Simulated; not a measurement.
# LaZn: the cost of one run

Program: an electronic-structure code. Level of theory: reference: DFT r2SCAN, plane waves, PAW, scalar-relativistic, no spin polarisation. These are calculated values, not measurements.

### 1 The system as given

The structure is tetragonal, space group P4/mmm (No. 123). The conventional cell has a = 3.639 Å, b = 3.639 Å, c = 3.746 Å, α = 90.00°, β = 90.00°, γ = 90.00°. Around La (site symmetry 4/mmm) lie 8 Zn at 3.18 Å and 6 La at 3.64 to 3.75 Å. Zn (site symmetry 4/mmm) is surrounded by 8 La at 3.18 Å and 6 Zn at 3.64 to 3.75 Å.

Structure file:

```cif
data_structure
_symmetry_space_group_name_H-M 'P4/mmm'
_symmetry_Int_Tables_number 123
_cell_length_a 3.6390
_cell_length_b 3.6390
_cell_length_c 3.7457
_cell_angle_alpha 90.000
_cell_angle_beta 90.000
_cell_angle_gamma 90.000
_cell_volume 49.60
loop_
_atom_site_label
_atom_site_type_symbol
_atom_site_symmetry_multiplicity
_atom_site_Wyckoff_symbol
_atom_site_fract_x
_atom_site_fract_y
_atom_site_fract_z
_atom_site_occupancy
La1 La 1 d 0.50000 0.50000 0.50000 1
Zn1 Zn 1 a 0.00000 0.00000 0.00000 1
```

### 2 Baseline

input.yaml reads:

```yaml
crystal:
  lattice:
    - [3.639005, 0.0, 0.0]
    - [0.0, 3.639005, 0.0]
    - [0.0, 0.0, 3.745701]
  atoms:
    - { symbol: La, position: [0.5, 0.5, 0.5] }
    - { symbol: Zn, position: [0.0, 0.0, 0.0] }
  symmetry: { tolerance: 0.0003 }
kpoints:
  mp_grid: { grid: [5, 5, 5], shift: [0, 0, 0] }
magnetization:
  spin_polarized: false
scf:
  occupations: { method: fermi_dirac, width: 0.011 }
hamiltonian:
  pseudopotentials: { kind: paw }
  xc: r2scan
basis:
  ecutwfc: 500
output:
  forces: true
  stress: true
  eigenvalues: true
```

Command:

```bash
$ dft run input.yaml --threads 1 --pin off --max-ram 2560MiB --backend cpu --events-out ev --progress --plain --runs-dir out
```

Q: Estimate wall time and peak memory on 1 thread of Arm Neoverse V2, shared host.

About 3 s, with a peak of 0.4 GiB.
